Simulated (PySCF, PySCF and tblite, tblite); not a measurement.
# C4H4F2Se: conformers and averaged spectra, part 3 of 4

PySCF and tblite. Atoms count from 0. Earlier steps stand in the parts before.

## 13. Couplings, conformer 5: B3LYP/6-31G*+pcJ-1

The job: settings as JSON, then the geometry in Å.

```
{"job": {"xc": "B3LYP", "basis": {"default": "6-31G*", "H": "pcJ-1", "F": "pcJ-1"}, "nuclei": ["H", "F", "P", "Si", "B"], "kind": "j"}, "charge": 0, "multiplicity": 1}
C     -2.603491     0.721335     0.003913
C     -1.553620     0.162913    -0.126468
C     -0.280246    -0.527072    -0.292620
F      0.015717    -0.668253    -1.618738
F     -0.365001    -1.804853     0.182911
C      0.856013     0.199171     0.405433
Se     2.513906    -0.840630     0.097957
H     -3.521309     1.217140     0.122651
H      0.966380     1.197567    -0.019419
H      0.651646     0.253878     1.475349
H      3.325431     0.091474     0.858166
```

Output:

```text
coarse grid: 48544 points
cycle   1  E = -2755.6052714701  dE =  7.554e-02  |g| = 8.112e-01  |ddm| = 3.560e+00
cycle   2  E = -2755.4719893250  dE =  1.333e-01  |g| = 1.250e+00  |ddm| = 1.384e+00
cycle   3  E = -2755.7140529264  dE = -2.421e-01  |g| = 1.827e-01  |ddm| = 8.154e-01
cycle   4  E = -2755.7197847630  dE = -5.732e-03  |g| = 1.021e-01  |ddm| = 2.218e-01
cycle   5  E = -2755.7222934444  dE = -2.509e-03  |g| = 2.429e-02  |ddm| = 8.898e-02
cycle   6  E = -2755.7224191053  dE = -1.257e-04  |g| = 5.496e-03  |ddm| = 2.284e-02
cycle   7  E = -2755.7224260240  dE = -6.919e-06  |g| = 1.553e-03  |ddm| = 6.653e-03
final grid: 102608 points
cycle   8  E = -2755.7223846477  dE =  6.848e-07  |g| = 2.256e-03  |ddm| = 4.490e-03
cycle   9  E = -2755.7223828049  dE =  1.843e-06  |g| = 3.483e-03  |ddm| = 6.088e-03
cycle  10  E = -2755.7223859761  dE = -3.171e-06  |g| = 4.019e-04  |ddm| = 3.695e-03
cycle  11  E = -2755.7223860125  dE = -3.645e-08  |g| = 8.620e-05  |ddm| = 3.490e-04
cycle  12  E = -2755.7223860145  dE = -1.959e-09  |g| = 1.371e-05  |ddm| = 7.920e-05
cycle  13  E = -2755.7223860145  dE = -2.365e-11  |g| = 2.740e-06  |ddm| = 9.257e-06
converged SCF energy = -2755.7223860145

Indirect spin-spin couplings (Hz)
  i      j    bonds     total        FC       PSO       DSO        SD
  3 F    4 F    2    247.594    54.119   105.709     0.140    87.627
  3 F    7 H    4     -5.734    -5.270     0.036    -1.077     0.577
  3 F    8 H    3      0.279    -1.247     1.346     0.507    -0.328
  3 F    9 H    3     26.228    27.915     0.184    -1.772    -0.100
  3 F   10 H    4      3.393     5.701     0.438    -2.688    -0.058
  4 F    7 H    4     -5.737    -5.273     0.036    -1.077     0.577
  4 F    8 H    3     26.231    27.920     0.183    -1.772    -0.100
  4 F    9 H    3      0.299    -1.227     1.346     0.508    -0.327
  4 F   10 H    4      3.328     5.633     0.438    -2.685    -0.058
  7 H    8 H    5     -0.370    -0.196     0.401    -0.574         -
  7 H    9 H    5     -0.370    -0.196     0.401    -0.575         -
  7 H   10 H    6     -0.497    -0.081     0.447    -0.863         -
  8 H    9 H    2    -11.148   -11.610     1.745    -1.284         -
  8 H   10 H    3      3.199     2.663    -0.142     0.678         -
  9 H   10 H    3      3.207     2.670    -0.143     0.681         -
```

Wall time 30 s (1 thread of Arm Neoverse V1, shared host); peak memory 0.87 GiB.

Key values: HOMO -6.35 eV, LUMO -0.40 eV; dipole 3.66 D.

## 14. Boltzmann average: properties at PBE0/pcSseg-1

The job: settings as JSON, then the geometry in Å.

```
{"job": {"study": "conf", "smiles": "C#CC(F)(F)C[SeH]", "search": {"seed": 7445, "n_embed": 90, "ff_keep": 18, "window": 3.0, "nmax": 8, "temps": [220, 260, 298.15, 340, 380], "t_ref": 298.15, "order": 0.0005}, "level": {"nmr": {"xc": "PBE0", "basis": "pcSseg-1"}, "j": {"xc": "B3LYP", "basis": {"default": "6-31G*", "H": "pcJ-1", "F": "pcJ-1"}, "nuclei": ["H", "F", "P", "Si", "B"]}}, "kind": "conf"}, "charge": 0, "multiplicity": 1}
C      2.186838     0.201789     0.647891
C      1.112617    -0.282859     0.440844
C     -0.194638    -0.878152     0.195553
F     -0.830445    -1.128012     1.374497
F     -0.044098    -2.106654    -0.394034
C     -1.082368    -0.017499    -0.696664
Se    -1.482619     1.727960     0.110448
H      3.129380     0.628367     0.826739
H     -0.606601     0.125628    -1.667615
H     -2.042502    -0.522085    -0.826770
H     -0.140140     2.254188    -0.036852
```

Output:

```text
conformer  sym    E(xTB)   E(DFT)   G(298.15 K)  weight  dipole/D
    1     C1      0.000    0.000    0.057   0.4053    1.432
    2     C1      0.872    0.801    0.734   0.1294    2.799
    3     C1      1.146    0.234    0.000   0.4463    2.496
    4     C1      1.402    2.401    1.991   0.0155    2.532
    5     Cs      2.005    3.008    2.877   0.0035    3.509

mean shielding (ppm) by class
class atoms           220 K      260 K   298.15 K      340 K      380 K
  0 C  0            101.031    101.045    101.056    101.065    101.072
  1 C  1            106.467    106.452    106.441    106.432    106.425
  2 C  2             67.712     67.824     67.919      68.01     68.085
  3 F  3,4          273.387    273.446    273.487    273.516    273.531
  4 C  5            148.142    148.109    148.083    148.062    148.046
  5 Se 6           1843.641   1844.854   1845.867   1846.823   1847.601
  6 H  7             29.417     29.417     29.417     29.417     29.417
  7 H  8,9           28.733     28.729     28.725      28.72     28.715
  8 H  10            29.241     29.242     29.243     29.246      29.25
```

The search (ETKDG and KDG, UFF, GFN2-xTB) embedded 90 structures, kept 5 distinct ones after the force field and 5 after xTB; 5 were carried on (window 3.0 kcal/mol at the search's own energies). Energies: PBE0/pcSseg-1 with D3(BJ).

The conformers at 298 K:

```csv
no.,group,mirror pair,ΔE xTB,ΔE DFT,ΔG,weight (%),μ (D),F3–C2–C5–Se6 (°),C2–C5–Se6–H10 (°),"A, B, C (GHz)"
1,C1,yes,0.00,0.00,0.06,40.5,1.43,-174,59,"2.81, 1.08, 0.92"
2,C1,yes,0.87,0.80,0.73,12.9,2.80,-58,56,"4.42, 0.85, 0.83"
3,C1,yes,1.15,0.23,0.00,44.6,2.50,61,70,"2.81, 1.07, 0.90"
4,C1,yes,1.40,2.40,1.99,1.6,2.53,-172,-172,"2.82, 1.10, 0.93"
5,Cs,no,2.00,3.01,2.88,0.3,3.51,-57,-180,"4.56, 0.87, 0.84"
```

Energies in kcal/mol. ΔG holds xTB vibrations and rotation, symmetry numbers and mirror pairs.

Weights (%) by temperature:

```csv
no.,220 K,260 K,298 K,340 K,380 K
3,46.0,45.4,44.6,43.7,42.7
1,44.4,42.2,40.5,38.9,37.6
2,9.1,11.2,12.9,14.5,15.6
4,0.4,0.9,1.6,2.3,3.2
5,0.1,0.2,0.3,0.6,0.9
```

Other ways of weighting, at the same temperature:

```csv
scheme,3,1,2,4,5,mean μ (D)
DFT free energy,45,41,13,2,0,2.11
"DFT energy, symmetry counted",34,51,13,1,0,1.99
DFT energy alone,34,51,13,1,0,2.00
"xTB energy, symmetry counted",10,67,15,6,1,1.84
xTB free energy,13,56,16,12,3,1.98
lowest conformer only,100,0,0,0,0,2.50
equal weights,20,20,20,20,20,2.55
conformers found from three starts alone,0,0,89,11,0,2.77
```

Shifts against references run at the same level (¹⁹F CFCl3 170.9, ⁷⁷Se Me2Se 1758, ¹H TMS 31.72, ¹³C TMS 186.9 ppm of shielding), by class of atoms, at 298 K:

```csv
atoms,environment,no. 3,no. 1,no. 2,average
C2,propargylic fully substituted sp3 carbon bonded to 2 F,119.8,119.5,114.7,119.0
C0,terminal alkyne carbon,85.9,86.0,85.3,85.9
C1,alkyne carbon,80.5,80.3,81.1,80.5
C5,sp3 CH2 bonded to Se,38.2,39.1,40.6,38.8
"H8, H9",hydrogen on an sp3 CH2 bonded to Se,2.94,3.00,3.07,2.99
H10,hydrogen on a selenium bonded to C,2.48,2.46,2.57,2.47
H7,hydrogen on a terminal alkyne carbon,2.30,2.29,2.30,2.30
"F3, F4",fluorine of a CF2 group,-101.4,-102.8,-106.1,-102.5
Se6,"selenium bonded to C, H",-74,-86,-138,-88
```

Couplings (Hz, B3LYP/6-31G*+pcJ-1; one pair named for each class), from conformers that hold 100 % of the weight:

```csv
pair,bonds,no. 3,no. 1,no. 2,average
F3–F4,2,255.8,257.6,254.4,256.5
H8–H9,2,-13.6,-13.1,-13.8,-13.4
F3–H8,3,15.7,16.7,1.5,14.3
H8–H10,3,8.5,7.6,6.8,7.8
F3–H9,3,4.5,3.5,23.6,6.6
F3–H7,4,-5.6,-5.9,-5.5,-5.7
```

Effective distances for nuclear Overhauser effects, ⟨r⁻⁶⟩^(−1/6) over all pairs of two classes (Å): H8···H10 2.98; H7···H10 4.20.

## 15. Shieldings, conformer 1: KT2/cc-pVDZ

The job: settings as JSON, then the geometry in Å.

```
{"job": {"xc": "KT2", "basis": "cc-pVDZ", "kind": "nmr", "pop": false}, "charge": 0, "multiplicity": 1}
C     -1.988380     1.359048     0.392648
C     -1.217783     0.442300     0.329064
C     -0.280267    -0.677395     0.228118
F     -0.972780    -1.807375    -0.085014
F      0.277258    -0.906991     1.447766
C      0.822116    -0.482676    -0.789770
Se     1.940848     1.048232    -0.350335
H     -2.667580     2.167919     0.453274
H      1.400969    -1.402116    -0.843843
H      0.380263    -0.284559    -1.762446
H      2.310761     0.546285     0.954574
```

Output:

```text
coarse grid: 48544 points
cycle   1  E = -2770.5041613284  dE =  1.305e-01  |g| = 8.877e-01  |ddm| = 6.761e+00
cycle   2  E = -2770.2064515298  dE =  2.977e-01  |g| = 1.609e+00  |ddm| = 3.527e+00
cycle   3  E = -2770.6350846016  dE = -4.286e-01  |g| = 2.345e-01  |ddm| = 2.261e+00
cycle   4  E = -2770.6442366502  dE = -9.152e-03  |g| = 1.439e-01  |ddm| = 4.780e-01
cycle   5  E = -2770.6494076658  dE = -5.171e-03  |g| = 4.399e-02  |ddm| = 2.197e-01
cycle   6  E = -2770.6498856141  dE = -4.779e-04  |g| = 1.033e-02  |ddm| = 7.467e-02
cycle   7  E = -2770.6499136757  dE = -2.806e-05  |g| = 2.699e-03  |ddm| = 2.155e-02
cycle   8  E = -2770.6499155199  dE = -1.844e-06  |g| = 8.268e-04  |ddm| = 5.924e-03
final grid: 102608 points
cycle   9  E = -2770.6498962047  dE =  2.335e-07  |g| = 1.354e-03  |ddm| = 5.744e-03
cycle  10  E = -2770.6498950077  dE =  1.197e-06  |g| = 2.494e-03  |ddm| = 6.453e-03
cycle  11  E = -2770.6498965551  dE = -1.547e-06  |g| = 6.582e-04  |ddm| = 4.370e-03
cycle  12  E = -2770.6498966672  dE = -1.121e-07  |g| = 7.935e-05  |ddm| = 8.105e-04
cycle  13  E = -2770.6498966689  dE = -1.675e-09  |g| = 1.511e-05  |ddm| = 1.504e-04
cycle  14  E = -2770.6498966690  dE = -5.548e-11  |g| = 4.591e-06  |ddm| = 3.049e-05
converged SCF energy = -2770.6498966690

GIAO shielding tensors (ppm)
atom      isotropic    diamagn.    paramagn.     s11        s22        s33       span
  0 C      128.227     266.267    -138.040     69.369     76.857    238.455    169.086
  1 C      128.238     251.111    -122.873     45.069     46.307    293.338    248.269
  2 C       81.766     243.797    -162.031     66.282     82.814     96.201     29.918
  3 F      268.117     470.133    -202.017    176.202    292.094    336.055    159.853
  4 F      285.171     472.988    -187.817    181.892    306.261    367.359    185.467
  5 C      160.680     250.628     -89.949    138.309    159.103    184.627     46.319
  6 Se    1969.121    2996.645   -1027.524   1703.640   1819.890   2383.834    680.193
  7 H       29.338      34.961      -5.623     24.428     24.972     38.615     14.188
  8 H       28.535      30.018      -1.483     22.241     28.201     35.164     12.923
  9 H       29.446      30.388      -0.943     24.634     28.028     35.675     11.040
 10 H       29.695      29.932      -0.238     20.182     27.341     41.561     21.379
```

Wall time 22 s (1 thread of Arm Neoverse V1, shared host); peak memory 0.71 GiB.

In short: HOMO -5.59 eV, LUMO -0.94 eV; dipole 1.07 D.

## 16. Single-point energy, conformer 1: revPBE/def2-SVPD

The job, as its differences from that of step 15:

```diff
@@ -1,2 +1,2 @@
-{"job": {"xc": "KT2", "basis": "cc-pVDZ", "kind": "nmr", "pop": false}, "charge": 0, "multiplicity": 1}
+{"job": {"xc": "revPBE", "basis": "def2-SVPD", "kind": "sp"}, "charge": 0, "multiplicity": 1}
 C     -1.988380     1.359048     0.392648
```

Output:

```text
coarse grid: 48544 points
cycle   1  E = -2755.0414723431  dE = -3.809e-02  |g| = 7.383e-01  |ddm| = 9.920e+00
cycle   2  E = -2754.8499073760  dE =  1.916e-01  |g| = 1.286e+00  |ddm| = 3.067e+00
cycle   3  E = -2755.1297903871  dE = -2.799e-01  |g| = 2.441e-01  |ddm| = 1.803e+00
cycle   4  E = -2755.1392612501  dE = -9.471e-03  |g| = 1.420e-01  |ddm| = 4.351e-01
cycle   5  E = -2755.1441547699  dE = -4.894e-03  |g| = 3.618e-02  |ddm| = 1.988e-01
cycle   6  E = -2755.1444518375  dE = -2.971e-04  |g| = 8.762e-03  |ddm| = 6.870e-02
cycle   7  E = -2755.1444691724  dE = -1.733e-05  |g| = 2.838e-03  |ddm| = 1.747e-02
cycle   8  E = -2755.1444713432  dE = -2.171e-06  |g| = 7.138e-04  |ddm| = 5.510e-03
final grid: 102608 points
cycle   9  E = -2755.1444508085  dE =  6.392e-08  |g| = 1.256e-03  |ddm| = 1.538e-02
cycle  10  E = -2755.1444498075  dE =  1.001e-06  |g| = 2.341e-03  |ddm| = 5.283e-03
cycle  11  E = -2755.1444511721  dE = -1.365e-06  |g| = 2.777e-04  |ddm| = 3.409e-03
cycle  12  E = -2755.1444511899  dE = -1.787e-08  |g| = 9.045e-05  |ddm| = 4.367e-04
cycle  13  E = -2755.1444511922  dE = -2.259e-09  |g| = 1.501e-05  |ddm| = 1.254e-04
cycle  14  E = -2755.1444511922  dE = -4.866e-11  |g| = 4.787e-06  |ddm| = 2.597e-05
converged SCF energy = -2755.1444511922
```

Run time: 25 s. Hardware: 1 thread of Arm Neoverse V1, shared host; peak memory 0.59 GiB.

Key values: HOMO -5.71 eV, LUMO -1.22 eV; dipole 1.37 D.

## 17. Shieldings, conformer 2: KT2/cc-pVDZ

The job: settings as JSON, then the geometry in Å.

```
{"job": {"xc": "KT2", "basis": "cc-pVDZ", "kind": "nmr", "pop": false}, "charge": 0, "multiplicity": 1}
C     -2.641978     0.197177     0.185999
C     -1.494141     0.113238    -0.151817
C     -0.082924     0.001314    -0.530696
F      0.314696     1.170759    -1.102769
F      0.044792    -0.952615    -1.487495
C      0.833308    -0.317859     0.631986
Se     2.690425    -0.477703     0.064721
H     -3.656644     0.272724     0.475995
H      0.711672     0.448655     1.394118
H      0.552018    -1.281146     1.049075
H      2.734202     0.828127    -0.555081
```

Output:

```text
coarse grid: 48544 points
cycle   1  E = -2770.5022916797  dE =  1.331e-01  |g| = 8.906e-01  |ddm| = 6.864e+00
cycle   2  E = -2770.1949632753  dE =  3.073e-01  |g| = 1.629e+00  |ddm| = 3.474e+00
cycle   3  E = -2770.6344047826  dE = -4.394e-01  |g| = 2.335e-01  |ddm| = 2.230e+00
cycle   4  E = -2770.6435275436  dE = -9.123e-03  |g| = 1.444e-01  |ddm| = 4.822e-01
cycle   5  E = -2770.6487470732  dE = -5.220e-03  |g| = 4.446e-02  |ddm| = 2.254e-01
cycle   6  E = -2770.6492244835  dE = -4.774e-04  |g| = 1.206e-02  |ddm| = 7.715e-02
cycle   7  E = -2770.6492649934  dE = -4.051e-05  |g| = 2.516e-03  |ddm| = 2.588e-02
cycle   8  E = -2770.6492665761  dE = -1.583e-06  |g| = 7.667e-04  |ddm| = 5.524e-03
final grid: 102608 points
cycle   9  E = -2770.6492782751  dE =  1.357e-07  |g| = 1.155e-03  |ddm| = 4.974e-03
cycle  10  E = -2770.6492775600  dE =  7.152e-07  |g| = 2.024e-03  |ddm| = 5.655e-03
cycle  11  E = -2770.6492784930  dE = -9.331e-07  |g| = 6.263e-04  |ddm| = 3.769e-03
cycle  12  E = -2770.6492785958  dE = -1.027e-07  |g| = 6.574e-05  |ddm| = 7.700e-04
cycle  13  E = -2770.6492785968  dE = -1.077e-09  |g| = 1.207e-05  |ddm| = 1.258e-04
cycle  14  E = -2770.6492785969  dE = -3.001e-11  |g| = 3.528e-06  |ddm| = 2.474e-05
converged SCF energy = -2770.6492785969

GIAO shielding tensors (ppm)
atom      isotropic    diamagn.    paramagn.     s11        s22        s33       span
  0 C      128.592     267.281    -138.689     73.326     75.644    236.805    163.480
  1 C      127.056     246.287    -119.231     41.690     44.120    295.358    253.668
  2 C       86.092     245.955    -159.863     71.047     86.352    100.876     29.829
  3 F      283.855     473.267    -189.412    177.713    317.409    356.442    178.729
  4 F      278.139     472.209    -194.070    171.924    314.010    348.482    176.558
  5 C      158.615     249.626     -91.011    132.367    157.224    186.254     53.887
  6 Se    2019.142    2995.019    -975.878   1747.558   1896.149   2413.719    666.160
  7 H       29.316      35.076      -5.761     24.707     24.852     38.388     13.682
  8 H       28.473      30.718      -2.245     21.652     28.664     35.104     13.452
  9 H       29.221      30.293      -1.073     23.581     28.677     35.403     11.821
 10 H       29.604      29.383       0.221     19.613     27.681     41.520     21.907
```

Wall time 22 s (1 thread of Arm Neoverse V1, shared host); peak memory 0.71 GiB.

Key values: HOMO -5.51 eV, LUMO -1.17 eV; dipole 2.34 D.

## 18. Single-point energy, conformer 2: revPBE/def2-SVPD

The job, as its differences from that of step 17:

```diff
@@ -1,2 +1,2 @@
-{"job": {"xc": "KT2", "basis": "cc-pVDZ", "kind": "nmr", "pop": false}, "charge": 0, "multiplicity": 1}
+{"job": {"xc": "revPBE", "basis": "def2-SVPD", "kind": "sp"}, "charge": 0, "multiplicity": 1}
 C     -2.641978     0.197177     0.185999
```

Output:

```text
coarse grid: 48544 points
cycle   1  E = -2755.0403570480  dE = -3.660e-02  |g| = 7.396e-01  |ddm| = 1.062e+01
cycle   2  E = -2754.8456159359  dE =  1.947e-01  |g| = 1.297e+00  |ddm| = 3.288e+00
cycle   3  E = -2755.1289438789  dE = -2.833e-01  |g| = 2.451e-01  |ddm| = 1.754e+00
cycle   4  E = -2755.1384835139  dE = -9.540e-03  |g| = 1.425e-01  |ddm| = 4.204e-01
cycle   5  E = -2755.1434512003  dE = -4.968e-03  |g| = 3.547e-02  |ddm| = 1.931e-01
cycle   6  E = -2755.1437276911  dE = -2.765e-04  |g| = 9.422e-03  |ddm| = 6.614e-02
cycle   7  E = -2755.1437496751  dE = -2.198e-05  |g| = 3.253e-03  |ddm| = 1.956e-02
cycle   8  E = -2755.1437525032  dE = -2.828e-06  |g| = 6.768e-04  |ddm| = 6.912e-03
final grid: 102608 points
cycle   9  E = -2755.1437358122  dE =  4.098e-08  |g| = 1.078e-03  |ddm| = 1.413e-02
cycle  10  E = -2755.1437352001  dE =  6.121e-07  |g| = 1.936e-03  |ddm| = 5.776e-03
cycle  11  E = -2755.1437360483  dE = -8.482e-07  |g| = 3.358e-04  |ddm| = 3.463e-03
cycle  12  E = -2755.1437360759  dE = -2.766e-08  |g| = 7.837e-05  |ddm| = 4.899e-04
cycle  13  E = -2755.1437360776  dE = -1.679e-09  |g| = 1.632e-05  |ddm| = 1.164e-04
cycle  14  E = -2755.1437360777  dE = -4.502e-11  |g| = 4.288e-06  |ddm| = 2.420e-05
converged SCF energy = -2755.1437360777
```

It took 26 s on 1 thread of Arm Neoverse V1, shared host; peak memory 0.59 GiB.

Key values: HOMO -5.62 eV, LUMO -1.36 eV; dipole 2.52 D.

## 19. Shieldings, conformer 3: KT2/cc-pVDZ

The job: settings as JSON, then the geometry in Å.

```
{"job": {"xc": "KT2", "basis": "cc-pVDZ", "kind": "nmr", "pop": false}, "charge": 0, "multiplicity": 1}
C      2.205372     0.199658     0.628739
C      1.120429    -0.275638     0.439708
C     -0.204985    -0.846370     0.189649
F     -0.838203    -1.045812     1.373119
F     -0.053048    -2.079417    -0.370161
C     -1.084687    -0.012584    -0.718850
Se    -1.522256     1.719083     0.051813
H      3.163252     0.614863     0.799978
H     -0.601249     0.082660    -1.688299
H     -2.028799    -0.536926    -0.844242
H     -0.150403     2.183154     0.112582
```

Output:

```text
coarse grid: 48544 points
cycle   1  E = -2770.5016508884  dE =  1.309e-01  |g| = 8.922e-01  |ddm| = 6.757e+00
cycle   2  E = -2770.1928549776  dE =  3.088e-01  |g| = 1.633e+00  |ddm| = 3.546e+00
cycle   3  E = -2770.6360023307  dE = -4.431e-01  |g| = 2.202e-01  |ddm| = 2.276e+00
cycle   4  E = -2770.6435073122  dE = -7.505e-03  |g| = 1.422e-01  |ddm| = 4.664e-01
cycle   5  E = -2770.6485081541  dE = -5.001e-03  |g| = 4.590e-02  |ddm| = 2.178e-01
cycle   6  E = -2770.6490325051  dE = -5.244e-04  |g| = 1.030e-02  |ddm| = 7.485e-02
cycle   7  E = -2770.6490599851  dE = -2.748e-05  |g| = 2.824e-03  |ddm| = 2.218e-02
cycle   8  E = -2770.6490620385  dE = -2.053e-06  |g| = 8.073e-04  |ddm| = 6.064e-03
final grid: 102608 points
cycle   9  E = -2770.6490917625  dE =  2.341e-07  |g| = 1.363e-03  |ddm| = 5.435e-03
cycle  10  E = -2770.6490905661  dE =  1.196e-06  |g| = 2.523e-03  |ddm| = 6.243e-03
cycle  11  E = -2770.6490920922  dE = -1.526e-06  |g| = 6.817e-04  |ddm| = 4.252e-03
cycle  12  E = -2770.6490922110  dE = -1.188e-07  |g| = 9.237e-05  |ddm| = 8.435e-04
cycle  13  E = -2770.6490922132  dE = -2.138e-09  |g| = 1.456e-05  |ddm| = 1.550e-04
cycle  14  E = -2770.6490922132  dE = -3.092e-11  |g| = 4.593e-06  |ddm| = 2.858e-05
converged SCF energy = -2770.6490922132

GIAO shielding tensors (ppm)
atom      isotropic    diamagn.    paramagn.     s11        s22        s33       span
  0 C      127.940     266.760    -138.820     68.735     76.834    238.252    169.517
  1 C      128.577     251.687    -123.111     44.729     48.282    292.720    247.991
  2 C       81.338     244.378    -163.040     64.001     84.744     95.270     31.269
  3 F      277.892     471.318    -193.426    175.966    302.323    355.386    179.420
  4 F      268.496     470.239    -201.742    175.049    293.541    336.899    161.850
  5 C      160.894     250.480     -89.585    136.566    160.724    185.393     48.827
  6 Se    1955.999    2996.061   -1040.063   1695.152   1795.608   2377.236    682.084
  7 H       29.296      35.180      -5.884     24.318     24.940     38.631     14.312
  8 H       28.764      30.776      -2.012     22.920     28.025     35.347     12.427
  9 H       29.321      29.829      -0.507     23.981     28.329     35.653     11.672
 10 H       29.491      30.027      -0.536     19.857     27.439     41.176     21.318
```

It took 23 s on 1 thread of Arm Neoverse V1, shared host; peak memory 0.71 GiB.

In short: HOMO -5.57 eV, LUMO -1.05 eV; dipole 2.00 D.

## 20. Single-point energy, conformer 3: revPBE/def2-SVPD

The job, as its differences from that of step 19:

```diff
@@ -1,2 +1,2 @@
-{"job": {"xc": "KT2", "basis": "cc-pVDZ", "kind": "nmr", "pop": false}, "charge": 0, "multiplicity": 1}
+{"job": {"xc": "revPBE", "basis": "def2-SVPD", "kind": "sp"}, "charge": 0, "multiplicity": 1}
 C      2.205372     0.199658     0.628739
```

Output:

```text
coarse grid: 48544 points
cycle   1  E = -2755.0408120016  dE = -3.854e-02  |g| = 7.387e-01  |ddm| = 9.849e+00
cycle   2  E = -2754.8480100664  dE =  1.928e-01  |g| = 1.293e+00  |ddm| = 2.994e+00
cycle   3  E = -2755.1308758878  dE = -2.829e-01  |g| = 2.322e-01  |ddm| = 1.683e+00
cycle   4  E = -2755.1387924548  dE = -7.917e-03  |g| = 1.412e-01  |ddm| = 4.179e-01
cycle   5  E = -2755.1436248193  dE = -4.832e-03  |g| = 3.717e-02  |ddm| = 1.949e-01
cycle   6  E = -2755.1439414864  dE = -3.167e-04  |g| = 8.574e-03  |ddm| = 6.581e-02
cycle   7  E = -2755.1439580396  dE = -1.655e-05  |g| = 2.964e-03  |ddm| = 1.651e-02
cycle   8  E = -2755.1439603811  dE = -2.342e-06  |g| = 6.979e-04  |ddm| = 5.480e-03
final grid: 102608 points
cycle   9  E = -2755.1439818126  dE =  7.050e-08  |g| = 1.184e-03  |ddm| = 1.635e-02
cycle  10  E = -2755.1439809721  dE =  8.405e-07  |g| = 2.165e-03  |ddm| = 5.202e-03
cycle  11  E = -2755.1439821331  dE = -1.161e-06  |g| = 2.464e-04  |ddm| = 3.287e-03
cycle  12  E = -2755.1439821469  dE = -1.380e-08  |g| = 8.576e-05  |ddm| = 3.890e-04
cycle  13  E = -2755.1439821489  dE = -1.974e-09  |g| = 1.748e-05  |ddm| = 1.180e-04
cycle  14  E = -2755.1439821489  dE = -4.911e-11  |g| = 4.575e-06  |ddm| = 2.903e-05
converged SCF energy = -2755.1439821489
```

Run time: 26 s. Hardware: 1 thread of Arm Neoverse V1, shared host; peak memory 0.59 GiB.

Key values: HOMO -5.70 eV, LUMO -1.31 eV; dipole 2.06 D.

[end of part 3 of 4]
